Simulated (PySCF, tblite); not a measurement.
# C₅H₁₄B₂NP: geometry, infrared bands and NMR shifts

Wanted: the infrared bands and NMR shifts of C₅H₁₄B₂NP (`C=C(C)B(P)CNBC`), by calculation.

Computed with tblite 0.8.0 and PySCF 2.14.0, with density-fitted response routines of our own, on a single molecule in the gas phase. Atoms are numbered from 0 throughout.

### Step 1. The molecule as given

23 atoms, charge 0, multiplicity 1; geometry from: force field or distance geometry start.

Bonds of the start (Å): C0–C1 1.33, C1–C2 1.48, C1–B3 1.58, B3–P4 1.96, B3–C5 1.57, C5–N6 1.44, N6–B7 1.54, B7–C8 1.60, C0–H9 1.11, C0–H10 1.09, C2–H11 1.11, C2–H12 1.14, C2–H13 1.12, P4–H14 1.47, P4–H15 1.45, C5–H16 1.10, C5–H17 1.11, N6–H18 1.06, B7–H19 1.20, C8–H20 1.08, C8–H21 1.12, C8–H22 1.13.

### Step 2. Optimising the geometry with GFN2-xTB

The job: settings as JSON, then the geometry in Å.

```
{"job": {"kind": "relax", "xc": "GFN2-xTB", "basis": "xTB"}, "charge": 0, "multiplicity": 1}
C     -2.935200    -1.346800     0.082400
C     -2.223100    -0.226900     0.140300
C     -2.784700     1.104400     0.450200
B     -0.657500    -0.258300    -0.097100
P      0.376900    -1.446300     1.074900
C      0.114700     0.993300    -0.656100
N      1.482600     1.047800    -0.214100
B      2.311700    -0.176200    -0.632900
C      3.873800    -0.063700    -0.305100
H     -4.036400    -1.347200     0.249900
H     -2.401000    -2.265000    -0.144600
H     -2.174000     1.663000     1.193300
H     -3.805500     0.993700     0.937700
H     -2.964500     1.702700    -0.475100
H      0.007800    -1.039500     2.438400
H     -0.061500    -2.818300     0.930400
H      0.040900     1.074700    -1.752600
H     -0.403700     1.886100    -0.238000
H      1.563700     1.189300     0.833600
H      2.083600    -0.718200    -1.678100
H      4.450000    -0.772000    -0.879900
H      4.134700     1.003300    -0.519400
H      4.002000    -0.152900     0.817700
```

Run with:

```sh
OMP_NUM_THREADS=1 python probes_run.py task.json out
```

One launch serves the whole session: the jobs run in the order shown.

Standard output:

```text
step      E/eV     max force
  0    -697.92667    3.270
  1    -698.46100    1.811
  2    -698.81106    1.806
  3    -699.01245    1.194
  4    -699.16278    0.727
  5    -699.21387    0.724
  6    -699.28831    0.518
  7    -699.33152    0.539
  8    -699.37469    0.430
  9    -699.42106    0.514
 10    -699.47078    0.505
 11    -699.51758    0.465
 12    -699.55695    0.450
 13    -699.58831    0.351
 14    -699.61096    0.322
 15    -699.62428    0.230
 16    -699.63317    0.170
 17    -699.64025    0.187
 18    -699.64674    0.188
 19    -699.65290    0.186
 20    -699.65936    0.213
 21    -699.66614    0.204
 22    -699.67249    0.193
 23    -699.67764    0.187
 24    -699.68193    0.157
 25    -699.68551    0.141
 26    -699.68852    0.118
 27    -699.69134    0.114
 28    -699.69458    0.131
 29    -699.69854    0.162
 30    -699.70320    0.193
 31    -699.70841    0.204
 32    -699.71426    0.192
 33    -699.72085    0.188
 34    -699.72845    0.218
 35    -699.73741    0.253
 36    -699.74902    0.278
 37    -699.75492    0.486
 38    -699.77464    0.482
 39    -699.78992    0.296
 40    -699.81563    0.392
 41    -699.82425    0.330
 42    -699.83950    0.297
 43    -699.86037    0.674
 44    -699.86881    0.172
 45    -699.87538    0.248
 46    -699.88520    0.314
 47    -699.89283    0.275
 48    -699.90202    0.238
 49    -699.90922    0.166
 50    -699.91445    0.132
 51    -699.91799    0.198
 52    -699.92186    0.239
 53    -699.92656    0.161
 54    -699.93170    0.131
 55    -699.93476    0.157
 56    -699.93787    0.171
 57    -699.94024    0.127
 58    -699.94210    0.108
 59    -699.94373    0.092
 60    -699.94527    0.093
 61    -699.94677    0.118
 62    -699.94812    0.096
 63    -699.94962    0.114
 64    -699.95066    0.085
 65    -699.95140    0.047
 66    -699.95189    0.052
 67    -699.95242    0.059
 68    -699.95315    0.072
 69    -699.95407    0.059
 70    -699.95502    0.061
 71    -699.95587    0.072
 72    -699.95671    0.078
 73    -699.95755    0.065
 74    -699.95826    0.077
 75    -699.95877    0.057
 76    -699.95923    0.056
 77    -699.95983    0.060
 78    -699.96063    0.051
 79    -699.96128    0.057
 80    -699.96197    0.064
 81    -699.96274    0.060
 82    -699.96368    0.060
 83    -699.96449    0.052
 84    -699.96503    0.039
 85    -699.96541    0.043
 86    -699.96582    0.044
 87    -699.96630    0.056
 88    -699.96681    0.052
 89    -699.96733    0.046
 90    -699.96794    0.062
 91    -699.96878    0.072
 92    -699.96989    0.097
 93    -699.97118    0.097
 94    -699.97239    0.088
 95    -699.97327    0.087
 96    -699.97402    0.069
 97    -699.97479    0.091
 98    -699.97601    0.070
 99    -699.97694    0.073
100    -699.97775    0.059
101    -699.97836    0.056
102    -699.97897    0.051
103    -699.97953    0.055
104    -699.97991    0.039
105    -699.98018    0.044
106    -699.98050    0.054
107    -699.98094    0.035
108    -699.98144    0.049
109    -699.98173    0.050
110    -699.98208    0.047
111    -699.98254    0.049
112    -699.98320    0.054
113    -699.98385    0.049
114    -699.98431    0.049
115    -699.98460    0.038
116    -699.98482    0.034
117    -699.98503    0.035
118    -699.98524    0.027
119    -699.98540    0.023
120    -699.98554    0.021
121    -699.98568    0.032
122    -699.98584    0.034
123    -699.98598    0.025
124    -699.98608    0.018
125    -699.98615    0.019
126    -699.98622    0.024
127    -699.98633    0.027
128    -699.98653    0.030
129    -699.98670    0.030
130    -699.98686    0.026
131    -699.98700    0.028
132    -699.98716    0.034
133    -699.98737    0.034
134    -699.98760    0.028
135    -699.98783    0.033
136    -699.98806    0.036
137    -699.98832    0.034
138    -699.98861    0.033
139    -699.98888    0.029
140    -699.98908    0.029
141    -699.98924    0.027
142    -699.98937    0.021
143    -699.98948    0.021
144    -699.98954    0.012
145    -699.98956    0.008
```

Along the way: (not every step is listed)

```csv
step,energy from step 0 (eV),largest force (eV/Å)
0,0.0000,3.2705
1,-0.5343,1.8110
2,-0.8844,1.8064
3,-1.0858,1.1944
4,-1.2361,0.7266
5,-1.2872,0.7244
6,-1.3616,0.5175
7,-1.4049,0.5387
8,-1.4480,0.4304
21,-1.7395,0.2040
34,-1.8018,0.2178
47,-1.9662,0.2750
60,-2.0186,0.0926
73,-2.0309,0.0646
86,-2.0392,0.0440
99,-2.0503,0.0735
112,-2.0565,0.0538
125,-2.0595,0.0188
138,-2.0619,0.0334
140,-2.0624,0.0293
141,-2.0626,0.0266
142,-2.0627,0.0206
143,-2.0628,0.0215
144,-2.0629,0.0119
145,-2.0629,0.0084
```

Distances of close pairs at the start and the end, largest changes first:

```csv
bond,before (Å),after (Å),change (Å)
N6–B7,1.537,1.379,-0.158
P4–H14,1.470,1.381,-0.089
B3–P4,1.963,1.883,-0.080
P4–H15,1.448,1.383,-0.065
C2–H12,1.137,1.088,-0.049
N6–H18,1.060,1.012,-0.049
C8–H22,1.134,1.089,-0.045
C0–H9,1.114,1.080,-0.034
```

The next job starts from the end point, and lists it.

### Step 3. Infrared spectrum with GFN2-xTB

The job: settings as JSON, then the geometry in Å.

```
{"job": {"kind": "ir", "xc": "GFN2-xTB", "basis": "xTB"}, "charge": 0, "multiplicity": 1}
C     -3.159479    -1.324288     0.185197
C     -2.361128    -0.255441     0.254631
C     -2.962967     1.122504     0.165093
B     -0.813793    -0.411582     0.358061
P     -0.064121    -2.036092     0.946409
C      0.127906     0.735594    -0.211699
N      1.555453     0.569831     0.016885
B      2.554550     0.405218    -0.918911
C      4.058091     0.217561    -0.449997
H     -4.228348    -1.242900     0.054370
H     -2.763553    -2.327536     0.235956
H     -2.659422     1.725793     1.019289
H     -4.049528     1.078056     0.139118
H     -2.612491     1.623382    -0.736092
H      1.029631    -1.572893     1.650527
H     -0.842071    -2.266682     2.066218
H     -0.017882     0.789292    -1.296759
H     -0.182713     1.718465     0.173246
H      1.782092     0.575919     1.002686
H      2.266514     0.412066    -2.058259
H      4.433084    -0.760727    -0.746646
H      4.713609     0.948259    -0.920476
H      4.191816     0.303188     0.627109
```

Standard output:

```text
mode    cm-1     km/mol
  1      30.1      0.63
  2      41.2      0.37
  3      54.6      0.62
  4      82.4      0.53
  5     113.8      5.17
  6     145.4      2.49
  7     160.6      0.93
  8     169.8      0.74
  9     210.9      1.66
 10     234.3      6.47
 11     237.2      1.02
 12     304.3      1.41
 13     336.8      7.91
 14     421.7      6.20
 15     460.8      1.96
 16     480.6     23.14
 17     541.5     25.47
 18     597.6     69.50
 19     619.7     37.66
 20     657.7      0.48
 21     726.2      5.65
 22     770.8     13.97
 23     785.4     49.87
 24     809.7     16.95
 25     882.5     88.88
 26     913.3     25.07
 27     923.3     46.58
 28     964.6     34.61
 29     993.6      7.30
 30    1013.9     29.12
 31    1027.0     25.35
 32    1036.8      1.39
 33    1052.4     30.06
 34    1106.2     51.46
 35    1131.5     27.40
 36    1173.8     69.41
 37    1249.4     17.84
 38    1280.0      2.18
 39    1315.3     38.21
 40    1394.1      3.63
 41    1396.6     20.58
 42    1412.4      2.97
 43    1438.5     19.74
 44    1482.4    202.16
 45    1483.9     39.10
 46    1492.7      7.48
 47    1505.3      0.29
 48    1518.2     23.22
 49    1642.9     20.79
 50    2315.8     93.83
 51    2399.8    145.93
 52    2589.4    167.29
 53    2861.6     50.53
 54    2932.7     23.13
 55    3009.1     27.09
 56    3011.0     50.68
 57    3013.9     71.11
 58    3020.6     21.58
 59    3027.2     31.19
 60    3031.7     33.37
 61    3065.3     21.60
 62    3088.6     65.98
 63    3403.7      6.92
```

The strongest bands and the atoms that carry them (share of the mass-weighted mode):

```csv
cm⁻¹,km/mol,atoms
598,69.5,"H15 20 %, H14 16 %, H18 11 %, N6 10 %"
882,88.9,"B7 24 %, H19 20 %, H20 19 %, H21 18 %"
1174,69.4,"H16 38 %, H17 19 %, H18 14 %"
1482,202.2,"N6 31 %, B7 22 %"
2316,93.8,"H15 57 %, H14 41 %"
2400,145.9,"H14 56 %, H15 40 %"
2589,167.3,H19 92 %
3014,71.1,"H22 77 %, H21 15 %"
```

### Step 4. NMR shieldings: PBE0/pcSseg-1

Settings changed since step 3:

```diff
@@ -1,2 +1,2 @@
-{"job": {"kind": "ir", "xc": "GFN2-xTB", "basis": "xTB"}, "charge": 0, "multiplicity": 1}
+{"job": {"kind": "nmr", "xc": "PBE0", "basis": "pcSseg-1"}, "charge": 0, "multiplicity": 1}
 C     -3.159479    -1.324288     0.185197
```

With the program's defaults for keys left out, this is: GIAO PBE0/pcSseg-1 NMR shielding, non-relativistic, gas phase.

Standard output:

```text
coarse grid: 18968 points
cycle   1  E = -644.0994698835  dE =  8.086e-01  |g| = 5.131e-01  |ddm| = 4.108e+00
cycle   2  E = -644.0974269923  dE =  2.043e-03  |g| = 5.343e-01  |ddm| = 1.007e+00
cycle   3  E = -644.1728538550  dE = -7.543e-02  |g| = 6.489e-02  |ddm| = 5.485e-01
cycle   4  E = -644.1734876880  dE = -6.338e-04  |g| = 4.143e-02  |ddm| = 8.795e-02
cycle   5  E = -644.1739005488  dE = -4.129e-04  |g| = 9.157e-03  |ddm| = 3.936e-02
cycle   6  E = -644.1739218788  dE = -2.133e-05  |g| = 3.332e-03  |ddm| = 1.160e-02
cycle   7  E = -644.1739243482  dE = -2.469e-06  |g| = 8.911e-04  |ddm| = 3.019e-03
final grid: 176584 points
cycle   8  E = -644.2222759986  dE = -6.167e-05  |g| = 9.813e-03  |ddm| = 4.067e-02
cycle   9  E = -644.2222669347  dE =  9.064e-06  |g| = 1.140e-02  |ddm| = 2.013e-02
cycle  10  E = -644.2223013584  dE = -3.442e-05  |g| = 1.561e-03  |ddm| = 1.185e-02
cycle  11  E = -644.2223019912  dE = -6.328e-07  |g| = 3.375e-04  |ddm| = 1.654e-03
cycle  12  E = -644.2223020189  dE = -2.765e-08  |g| = 1.083e-04  |ddm| = 3.588e-04
cycle  13  E = -644.2223020218  dE = -2.907e-09  |g| = 3.442e-05  |ddm| = 1.187e-04
cycle  14  E = -644.2223020221  dE = -2.519e-10  |g| = 1.032e-05  |ddm| = 3.167e-05
converged SCF energy = -644.2223020221

GIAO shielding tensors (ppm)
atom      isotropic    diamagn.    paramagn.     s11        s22        s33       span
  0 C       45.018     253.524    -208.506    -59.428     54.104    140.378    199.805
  1 C       26.581     262.227    -235.646    -91.886     -3.437    175.065    266.951
  2 C      161.363     246.814     -85.451    145.167    156.023    182.899     37.732
  3 B       11.193     195.369    -184.176    -70.981     -7.427    111.988    182.969
  4 P      529.399     970.433    -441.035    477.817    510.586    599.794    121.977
  5 C      131.898     252.306    -120.407    116.410    125.579    153.706     37.296
  6 N      125.332     323.755    -198.423     19.624    165.830    190.542    170.919
  7 B       60.747     196.285    -135.538     20.998     50.313    110.931     89.933
  8 C      180.512     251.287     -70.775    169.594    179.029    192.913     23.318
  9 H       25.545      30.123      -4.578     22.863     24.934     28.837      5.973
 10 H       25.602      32.658      -7.057     22.210     24.475     30.120      7.910
 11 H       29.767      30.099      -0.331     26.074     29.011     34.217      8.143
 12 H       29.903      29.110       0.792     26.077     28.742     34.889      8.812
 13 H       29.654      30.392      -0.738     25.302     29.541     34.120      8.818
 14 H       29.057      33.104      -4.047     23.193     29.045     34.933     11.740
 15 H       29.288      32.122      -2.834     24.059     27.359     36.446     12.387
 16 H       28.111      33.971      -5.860     23.781     29.265     31.288      7.507
 17 H       27.922      33.441      -5.519     21.577     27.669     34.519     12.942
 18 H       27.397      36.049      -8.652     23.397     28.884     29.909      6.512
 19 H       26.788      32.926      -6.138     24.953     26.586     28.825      3.872
 20 H       31.219      29.351       1.868     27.720     28.713     37.223      9.503
 21 H       31.221      27.635       3.586     27.746     28.111     37.806     10.059
 22 H       31.702      31.272       0.429     27.954     31.149     36.002      8.048
```

Run time: 64 s. Hardware: 1 thread of Arm Neoverse V1, shared host; peak memory 1.1 GiB.

The references, computed at this level on geometries of the same kind, shield at (ppm): 1H TMS 31.72, 13C TMS 186.9, 15N NH3 267.7, 31P H3PO4 318.4, 11B BF3·OEt2 100.1. Their shielding less the atom's gives the shift. The references are single molecules in the gas phase, so shifts against H2O, NH3, PH3, H3PO4 or CFCl3 are not on the usual liquid scales and can be off by tens of ppm. Atoms listed in one row are averaged.

```csv
atoms,environment,σ (ppm),δ (ppm),δ scaled to CDCl3
C1,fully substituted alkene carbon,26.6,160.3,154.6
C0,terminal =CH2 carbon,45.0,141.9,136.6
C5,sp3 CH2 bonded to B and N,131.9,55.0,51.8
C2,allylic methyl carbon,161.4,25.6,23.0
C8,methyl carbon bonded to B,180.5,6.4,4.3
H9,hydrogen on a terminal =CH2 carbon,25.54,6.17,5.92
H10,hydrogen on a terminal =CH2 carbon,25.60,6.12,5.87
H19,"hydrogen on a boron bonded to C, N",26.79,4.93,–
H18,"hydrogen on a nitrogen bonded to C, B",27.40,4.32,–
"H16, H17",hydrogen on an sp3 CH2 bonded to B and N,28.02,3.70,3.59
"H14, H15",hydrogen on a phosphorus bonded to B,29.17,2.54,–
"H11, H12, H13",hydrogen on an allylic methyl carbon,29.77,1.94,1.94
"H20, H21, H22",hydrogen on a methyl carbon bonded to B,31.38,0.34,0.42
B3,"boron bonded to 2 C, P",11.2,88.9,–
B7,"boron bonded to C, N, H",60.7,39.3,–
P4,"phosphorus bonded to B, 2 H",529.4,-211.0,–
N6,"nitrogen bonded to C, B, H",125.3,142.4,–
```

The scaled column applies a straight-line fit of computed shieldings to shifts measured in CDCl3 (root-mean-square error 0.16 ppm for H, 1.9 ppm for C).

Charges from the same density, by scheme (e):

```csv
atoms,Mulliken,IAO,Hirshfeld,ESP fit
C0,-0.09,-0.27,-0.08,-0.51
C1,-0.56,-0.09,-0.06,0.17
C2,-0.19,-0.42,-0.12,-0.46
B3,0.39,0.06,0.12,0.18
P4,-0.08,0.10,0.01,-0.36
C5,-0.19,-0.28,-0.09,-0.03
N6,-0.52,-0.35,-0.16,-0.57
B7,0.28,0.11,0.12,0.48
C8,-0.53,-0.57,-0.20,-0.66
```

Mayer bond orders: C0–C1 1.95, C1–C2 1.07, C1–B3 0.92, B3–P4 1.18, B3–C5 0.99, C5–N6 0.92, N6–B7 1.36, B7–C8 1.01.

Orbitals, density, ELF and potential are computed afterwards from the orbital file.

Frontier orbitals at PBE0/pcSseg-1, with the share of their density that lies nearest to each atom:

```csv
orbital,energy (eV),lies on
HOMO,-7.04,P4 37 %; C0 13 %; B3 9 %
LUMO,-1.78,B3 41 %; C0 17 %; C1 9 %
```

ELF in a plane through or near 10 of the atoms.

Ten even steps from '0' (0.00) to '9' (1.00):
```
0000000000000000000000000000
0000000000000000000000000000
0000000000000000000000000000
0000000000000000000000000000
0000000000000000078400000000
0000000000000110199811100000
0000430001101450199869900000
0006994124623762066299930000
0018997736876823048589800000
0004881855738597664710000000
0000252643882567572733300000
0000256311420373557866620000
0000132000003459503553200000
0000000000068161401321000000
0000000000058324820000000000
0000000000025658840000000000
0000000000002444420000000000
0000000000000111000000000000
0000000000000000000000000000
0000000000000000000000000000
```
The map spans 14.9 Å across and 10.8 Å up, centred on the molecule. Atoms in the plane (x, y in Å): C1 (2.4, -0.1), C2 (2.9, 1.3), B3 (0.9, -0.4), P4 (0.3, -2.2), C5 (-0.2, 0.8), N6 (-1.6, 0.4), C8 (-4.1, 0.0), H12 (4.0, 1.4), H13 (2.4, 2.1), H21 (-4.8, 0.8).

log10 of the density (e/Å³) in the same plane.

Ten even steps from ' ' (-4.0) to '@' (1.7):
```
                                                        
                                                        
                                                        
                                ..::::::....            
                ........::::::::--======--::..          
        ......::::::::::----------++++++==----..        
    ..::----------========++++====**##****++==::        
    ::--==++++==++++++++******++==**######**++--..      
  ..--==**##********######@@##**++**####****==--..      
  ..--==++######****##%%######****######++====::..      
  ..::--++**##****************@@####%%##**++==--..      
    ::--==****++====++++++++**##**********++==--..      
    ..::--======------==++********++++**++++==::..      
      ..::----::::::--++**##@@##**====++====--..        
        ............--==****##****==------::..          
                  ..--==++******++==--::::..            
                    ::--====++++==--::....              
                    ..::::--------::..                  
                        ..::::::....                    
                                                        
```
The map spans 14.9 Å across and 10.8 Å up, centred on the molecule. Atoms in the plane (x, y in Å): C1 (2.4, -0.1), C2 (2.9, 1.3), B3 (0.9, -0.4), P4 (0.3, -2.2), C5 (-0.2, 0.8), N6 (-1.6, 0.4), C8 (-4.1, 0.0), H12 (4.0, 1.4), H13 (2.4, 2.1), H21 (-4.8, 0.8).

On the surface of density 0.002 e/bohr³ the electrostatic potential runs from -0.86 V near P4 to 1.40 V near H18.

### Step 5. Results

```
                                                              quantity                                               value
                             strongest single infrared mode (GFN2-xTB)                               1482 cm⁻¹, 202 km/mol
                                          zero-point energy (GFN2-xTB)                                      115.2 kcal/mol
                                13C shifts against TMS (PBE0/pcSseg-1)                   160.3, 141.9, 55.0, 25.6, 6.4 ppm
1H shifts against TMS (PBE0/pcSseg-1, means over atoms taken as alike)  6.17, 6.12, 4.93, 4.32, 3.70, 2.54, 1.94, 0.34 ppm
                           11B shifts against BF3·OEt2 (PBE0/pcSseg-1)                                      88.9, 39.3 ppm
                              31P shifts against H3PO4 (PBE0/pcSseg-1)                                          -211.0 ppm
                                15N shifts against NH3 (PBE0/pcSseg-1)                                           142.4 ppm
                                 surface potential, least and greatest                                  -0.86 V and 1.40 V
```

What this shows: The optimisation took 145 steps and gained 2.063 eV; among the close pairs (by a distance rule), N6–B7 changed most, from 1.537 to 1.379 Å. No mode is imaginary among the 63: a minimum at this level. GFN2-xTB is a fitted tight-binding method: band positions and strengths are rough. Its intensities can rank the bands wrongly. The most deshielded carbon is C1 (fully substituted alkene carbon), at 160.3 ppm: an sp2 carbon of a C=C bond. At PBE0/pcSseg-1: Shielding is most anisotropic at C1 (span 267 ppm, paramagnetic term -236 ppm). By nearest atom (PBE0/pcSseg-1), the HOMO sits on P4 37 %; C0 13 % and the LUMO on B3 41 %; C0 17 %.
